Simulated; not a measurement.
# Chromium, dhcp under r²SCAN: structure, energy and stiffness, part 2 of 2

The plan for chromium in the dhcp structure: relax it, solve it on a dense k-mesh, then scale the cell to 7 volumes from 88 to 112 % of the relaxed one and try a fit of the equation of state. Spin polarisation is left out, though the real metal is magnetic, so this state lies above the ground state. The k-meshes are 14×14×4 for the relaxation; 19×19×5 for the dense run; 16×16×4 for the volumes.

DFT, r2SCAN, plane waves (500 eV) with PAW, scalar-relativistic.

### Step 6. Equation of state: 96 %

Input file input.yaml:

```yaml
crystal:
  lattice:
    - [2.4379159939, 0.0, 0.0]
    - [-1.2189579969, 2.111297183, 0.0]
    - [0.0, 0.0, 8.7070482703]
  atoms:
    - { symbol: Cr, position: [1.0, 1.0, 1.0] }
    - { symbol: Cr, position: [1.0, 1.0, 0.5] }
    - { symbol: Cr, position: [0.3333333333, 0.6666666667, 0.25] }
    - { symbol: Cr, position: [0.6666666667, 0.3333333333, 0.75] }
hamiltonian:
  xc: r2scan
  pseudopotentials:
    kind: paw
    paw:
      Cr: "pseudopotentials/Cr.paw"
basis:
  ecutwfc: 500
  fft_grid_basis: typed
kpoints:
  mp_grid: { grid: [16, 16, 4], shift: [0, 0, 0] }
magnetization:
  spin_polarized: false
scf:
  occupations: { method: fermi_dirac, width: 0.1 }
  lower_state_search: "off"
output:
  stress: true
```

The run is started by

```bash
$ dft run input.yaml --threads 1 --pin off --max-ram 3584MiB --backend cpu --events-out ev --progress --plain --runs-dir out
```

What it wrote (excerpt; [...] marks lines left out):

```text
[...]
Pseudopotentials: kind: paw
Pseudopotential: Cr, paw, valence charge 14, recommended cutoff 500 eV (meta_gga), <dir>
Functional definition: r2SCAN
[...]
Crystal: 4 atoms, lattice volume = 44.817 Å³
Basis set: ecut = 500 eV, 1153 PW (Γ), exchange–correlation on 72×72×256 points (64 copies of the dense FFT grid, shifted against one another)
Bands: 34, of which v1, the nominal top of the filled ones, is band 28 counted from 1 (27 counted from 0)
Symmetry: 24 space group operations
Space group: P63/mmc (ITA 194), of the structure as read, at distance tolerance 3.6e-5 Å
k-points: 90 of 1024
[...]
SCF iter   1: F=-13527.970872 eV  HF=-13528.007325 eV  |F-HF|=3.65e-2  |Δ(HF+E_count)|=         —  Δρ=1.25e-2  dr2=4.20e-2  dr2_τ=3.56e-2  ethr=1.77e-3  ⟨swp⟩=3.2  Hψ=9142  notcnv=0
[...]
SCF iter   8: F=-13528.006426 eV  HF=-13528.006426 eV  |F-HF|=7.49e-8  |Δ(HF+E_count)|=   7.73e-8  Δρ=1.10e-5  dr2=8.35e-8  dr2_τ=1.45e-9  ethr=1.79e-10  ⟨swp⟩=2.8  Hψ=10124  notcnv=0
[...]
SCF converged after 8 iterations
Free energy (F): -13528.006426 eV
[...]
E sigma→0 (E₀):  -13527.920595 eV
Entropy (-TS):   -0.171662 eV (-42.915 meV/atom)
Fermi energy:    19.918059 eV
[...]
--- Stress (GPa, compression-positive) ---
       11.726169       0.000000      -0.000000
        0.000000      11.726169       0.000000
       -0.000000       0.000000      10.530534
  P = ⅓ Tr σ = 11.3276 GPa (113.276 kbar)
```

Run time: 25 s. Hardware: 1 thread of Intel Xeon Platinum 8259CL at 2.50GHz (Skylake/Cascade Lake), shared host; peak memory 0.66 GiB.

### Step 7. Equation of state: 100 %

Changes to input.yaml since step 6:

```diff
@@ -2,5 +2,5 @@
   lattice:
-    - [2.4379159939, 0.0, 0.0]
-    - [-1.2189579969, 2.111297183, 0.0]
-    - [0.0, 0.0, 8.7070482703]
+    - [2.4713162538, 0.0, 0.0]
+    - [-1.2356581269, 2.1402226566, 0.0]
+    - [0.0, 0.0, 8.8263377275]
   atoms:
@@ -28 +28,5 @@
   stress: true
+  write_density: true
+  write_potential: true
+  elf: true
+  volumetric_format: npy
```

The run is started by

```bash
$ dft run input.yaml --threads 1 --pin off --max-ram 3584MiB --backend cpu --events-out ev --progress --plain --runs-dir out
```

What it wrote (excerpt; [...] marks lines left out):

```text
[...]
Pseudopotentials: kind: paw
Pseudopotential: Cr, paw, valence charge 14, recommended cutoff 500 eV (meta_gga), <dir>
Functional definition: r2SCAN
[...]
Crystal: 4 atoms, lattice volume = 46.684 Å³
Basis set: ecut = 500 eV, 1203 PW (Γ), exchange–correlation on 80×80×288 points (64 copies of the dense FFT grid, shifted against one another)
Bands: 34, of which v1, the nominal top of the filled ones, is band 28 counted from 1 (27 counted from 0)
Symmetry: 24 space group operations
Space group: P63/mmc (ITA 194), of the structure as read, at distance tolerance 3.6e-5 Å
k-points: 90 of 1024
[...]
SCF iter   1: F=-13528.034409 eV  HF=-13528.073107 eV  |F-HF|=3.87e-2  |Δ(HF+E_count)|=         —  Δρ=1.26e-2  dr2=4.43e-2  dr2_τ=3.53e-2  ethr=1.77e-3  ⟨swp⟩=3.3  Hψ=9201  notcnv=0
[...]
SCF iter   8: F=-13528.070378 eV  HF=-13528.070378 eV  |F-HF|=7.10e-8  |Δ(HF+E_count)|=   1.33e-7  Δρ=1.15e-5  dr2=8.09e-8  dr2_τ=1.54e-9  ethr=1.79e-10  ⟨swp⟩=6.0  Hψ=16842  notcnv=0
[...]
SCF converged after 8 iterations
Free energy (F): -13528.070378 eV
[...]
E sigma→0 (E₀):  -13527.981251 eV
Entropy (-TS):   -0.178254 eV (-44.564 meV/atom)
Fermi energy:    18.994966 eV
[...]
--- Stress (GPa, compression-positive) ---
       -0.037436       0.000000       0.000000
        0.000000      -0.037436       0.000000
        0.000000       0.000000       0.161185
  P = ⅓ Tr σ = 0.0288 GPa (0.288 kbar)
--- Band table (eV; the first three rows and the last of 90) ---
[...]
```

It took 26 s on 1 thread of Intel Xeon Platinum 8259CL at 2.50GHz (Skylake/Cascade Lake), shared host; peak memory 0.7 GiB.

### Step 8. Equation of state: 104 %

Changes to input.yaml since step 7:

```diff
@@ -2,5 +2,5 @@
   lattice:
-    - [2.4713162538, 0.0, 0.0]
-    - [-1.2356581269, 2.1402226566, 0.0]
-    - [0.0, 0.0, 8.8263377275]
+    - [2.5038373024, 0.0, 0.0]
+    - [-1.2519186512, 2.1683867108, 0.0]
+    - [0.0, 0.0, 8.9424870699]
   atoms:
@@ -28,5 +28 @@
   stress: true
-  write_density: true
-  write_potential: true
-  elf: true
-  volumetric_format: npy
```

The run is started by

```bash
$ dft run input.yaml --threads 1 --pin off --max-ram 3584MiB --backend cpu --events-out ev --progress --plain --runs-dir out
```

What it wrote (excerpt; [...] marks lines left out):

```text
[...]
Pseudopotentials: kind: paw
Pseudopotential: Cr, paw, valence charge 14, recommended cutoff 500 eV (meta_gga), <dir>
Functional definition: r2SCAN
[...]
Crystal: 4 atoms, lattice volume = 48.551 Å³
Basis set: ecut = 500 eV, 1239 PW (Γ), exchange–correlation on 80×80×288 points (64 copies of the dense FFT grid, shifted against one another)
Bands: 34, of which v1, the nominal top of the filled ones, is band 28 counted from 1 (27 counted from 0)
Symmetry: 24 space group operations
Space group: P63/mmc (ITA 194), of the structure as read, at distance tolerance 3.6e-5 Å
k-points: 90 of 1024
[...]
SCF iter   1: F=-13527.976965 eV  HF=-13528.018167 eV  |F-HF|=4.12e-2  |Δ(HF+E_count)|=         —  Δρ=1.30e-2  dr2=4.87e-2  dr2_τ=3.62e-2  ethr=1.77e-3  ⟨swp⟩=3.2  Hψ=9187  notcnv=0
[...]
SCF iter   8: F=-13528.015211 eV  HF=-13528.015211 eV  |F-HF|=1.38e-8  |Δ(HF+E_count)|=   3.96e-7  Δρ=1.06e-5  dr2=4.42e-8  dr2_τ=4.79e-9  ethr=1.79e-10  ⟨swp⟩=2.4  Hψ=10385  notcnv=0
[...]
SCF converged after 8 iterations
Free energy (F): -13528.015211 eV
[...]
E sigma→0 (E₀):  -13527.922631 eV
Entropy (-TS):   -0.185160 eV (-46.290 meV/atom)
Fermi energy:    18.140290 eV
[...]
--- Stress (GPa, compression-positive) ---
       -9.637074       0.000000       0.000000
        0.000000      -9.637074       0.000000
        0.000000       0.000000      -8.266325
  P = ⅓ Tr σ = -9.1802 GPa (-91.802 kbar)
```

Wall time 20 s (1 thread of Intel Xeon Platinum 8259CL at 2.50GHz (Skylake/Cascade Lake), shared host); peak memory 0.72 GiB.

### Step 9. Equation of state: 108 %

Changes to input.yaml since step 8:

```diff
@@ -2,5 +2,5 @@
   lattice:
-    - [2.5038373024, 0.0, 0.0]
-    - [-1.2519186512, 2.1683867108, 0.0]
-    - [0.0, 0.0, 8.9424870699]
+    - [2.5355348104, 0.0, 0.0]
+    - [-1.2677674052, 2.195837558, 0.0]
+    - [0.0, 0.0, 9.0556951268]
   atoms:
```

The run is started by

```bash
$ dft run input.yaml --threads 1 --pin off --max-ram 3584MiB --backend cpu --events-out ev --progress --plain --runs-dir out
```

What it wrote (excerpt; [...] marks lines left out):

```text
[...]
Pseudopotentials: kind: paw
Pseudopotential: Cr, paw, valence charge 14, recommended cutoff 500 eV (meta_gga), <dir>
Functional definition: r2SCAN
[...]
Crystal: 4 atoms, lattice volume = 50.419 Å³
Basis set: ecut = 500 eV, 1281 PW (Γ), exchange–correlation on 80×80×288 points (64 copies of the dense FFT grid, shifted against one another)
Bands: 34, of which v1, the nominal top of the filled ones, is band 28 counted from 1 (27 counted from 0)
Symmetry: 24 space group operations
Space group: P63/mmc (ITA 194), of the structure as read, at distance tolerance 3.7e-5 Å
k-points: 90 of 1024
[...]
SCF iter   1: F=-13527.820717 eV  HF=-13527.865414 eV  |F-HF|=4.47e-2  |Δ(HF+E_count)|=         —  Δρ=1.35e-2  dr2=5.54e-2  dr2_τ=3.82e-2  ethr=1.77e-3  ⟨swp⟩=3.1  Hψ=9135  notcnv=0
[...]
SCF iter   9: F=-13527.863064 eV  HF=-13527.863064 eV  |F-HF|=9.50e-9  |Δ(HF+E_count)|=   9.98e-9  Δρ=4.74e-6  dr2=1.53e-8  dr2_τ=5.52e-10  ethr=1.79e-10  ⟨swp⟩=3.8  Hψ=8960  notcnv=0
[...]
SCF converged after 9 iterations
Free energy (F): -13527.863064 eV
[...]
E sigma→0 (E₀):  -13527.766890 eV
Entropy (-TS):   -0.192347 eV (-48.087 meV/atom)
Fermi energy:    17.346687 eV
[...]
--- Stress (GPa, compression-positive) ---
      -17.457380       0.000000       0.000000
        0.000000     -17.457380      -0.000000
        0.000000      -0.000000     -15.098964
  P = ⅓ Tr σ = -16.6712 GPa (-166.712 kbar)
```

It took 28 s on 1 thread of Intel Xeon Platinum 8259CL at 2.50GHz (Skylake/Cascade Lake), shared host; peak memory 0.73 GiB.

### Step 10. Equation of state: 112 %

Changes to input.yaml since step 9:

```diff
@@ -2,5 +2,5 @@
   lattice:
-    - [2.5355348104, 0.0, 0.0]
-    - [-1.2677674052, 2.195837558, 0.0]
-    - [0.0, 0.0, 9.0556951268]
+    - [2.5664590144, 0.0, 0.0]
+    - [-1.2832295072, 2.2226187042, 0.0]
+    - [0.0, 0.0, 9.1661413182]
   atoms:
```

The run is started by

```bash
$ dft run input.yaml --threads 1 --pin off --max-ram 3584MiB --backend cpu --events-out ev --progress --plain --runs-dir out
```

What it wrote (excerpt; [...] marks lines left out):

```text
[...]
Pseudopotentials: kind: paw
Pseudopotential: Cr, paw, valence charge 14, recommended cutoff 500 eV (meta_gga), <dir>
Functional definition: r2SCAN
[...]
Crystal: 4 atoms, lattice volume = 52.286 Å³
Basis set: ecut = 500 eV, 1341 PW (Γ), exchange–correlation on 80×80×288 points (64 copies of the dense FFT grid, shifted against one another)
Bands: 34, of which v1, the nominal top of the filled ones, is band 28 counted from 1 (27 counted from 0)
Symmetry: 24 space group operations
Space group: P63/mmc (ITA 194), of the structure as read, at distance tolerance 3.7e-5 Å
k-points: 90 of 1024
[...]
SCF iter   1: F=-13527.583221 eV  HF=-13527.633551 eV  |F-HF|=5.03e-2  |Δ(HF+E_count)|=         —  Δρ=1.42e-2  dr2=6.53e-2  dr2_τ=4.08e-2  ethr=1.77e-3  ⟨swp⟩=3.1  Hψ=9169  notcnv=0
[...]
SCF iter   9: F=-13527.632102 eV  HF=-13527.632102 eV  |F-HF|=1.30e-8  |Δ(HF+E_count)|=   2.34e-8  Δρ=3.92e-6  dr2=1.59e-8  dr2_τ=5.04e-10  ethr=1.79e-10  ⟨swp⟩=3.3  Hψ=8700  notcnv=0
[...]
SCF converged after 9 iterations
Free energy (F): -13527.632102 eV
[...]
E sigma→0 (E₀):  -13527.532210 eV
Entropy (-TS):   -0.199783 eV (-49.946 meV/atom)
Fermi energy:    16.607902 eV
[...]
--- Stress (GPa, compression-positive) ---
      -23.810738      -0.000000      -0.000000
       -0.000000     -23.810738      -0.000000
       -0.000000      -0.000000     -20.623102
  P = ⅓ Tr σ = -22.7482 GPa (-227.482 kbar)
```

It took 23 s on 1 thread of Intel Xeon Platinum 8259CL at 2.50GHz (Skylake/Cascade Lake), shared host; peak memory 0.72 GiB.

### Step 11. Fitting the volumes

The cell was scaled evenly, with its shape and the fractional positions fixed.

| V (Å³/atom) | E − E₀ (meV/atom) | P from the stress (GPa) | P from the fit (GPa) |
| --- | --- | --- | --- |
| 10.270 | 163.3 | 42.14 | 41.97 |
| 10.737 | 66.8 | 25.18 | 24.89 |
| 11.204 | 15.1 | 11.33 | 11.03 |
| 11.671 | 0.0 | 0.03 | -0.25 |
| 12.138 | 14.6 | -9.18 | -9.46 |
| 12.605 | 53.6 | -16.67 | -16.98 |
| 13.072 | 112.2 | -22.75 | -23.13 |

Fit (Birch-Murnaghan, third order): V₀ = 11.659 Å³/atom, B₀ = 255 GPa, B₀′ = 4.1, largest residual 0.05 meV/atom.

Fit and stress differ a little: one follows E(σ → 0), the other the smeared free energy.

### Step 12. Results

The summary covers parts 1 to 2.

| quantity | value |
| --- | --- |
| space group (spins left aside) | P6_3/mmc (No. 194) |
| conventional cell | a = 2.471 Å, c = 8.826 Å (c/a = 3.572) |
| volume | 11.671 Å³/atom |
| shortest distance | 2.471 Å |
| gap on the mesh | none (levels filled in part) |
| relative to bcc, antiferromagnetic | +718 meV/atom |
| highest ELF outside the cores | 0.56, 1.56 Å from the nearest atom |
| V₀, B₀, B₀′ | 11.659 Å³/atom, 255 GPa, 4.1 |

What this shows: From the guessed start the volume shrank by 2.7 % in 9 steps. It lies 718 meV/atom above the element's reference form at the same level (bcc, antiferromagnetic, from a run of its own); part of this is magnetic energy, as this run has no moments. No gap shows: it is a metal or semimetal at this level. The fitted modulus is 255 GPa; letting shape and positions relax at each volume could only lower it. Relaxation kept the symmetry; phonons were not checked.
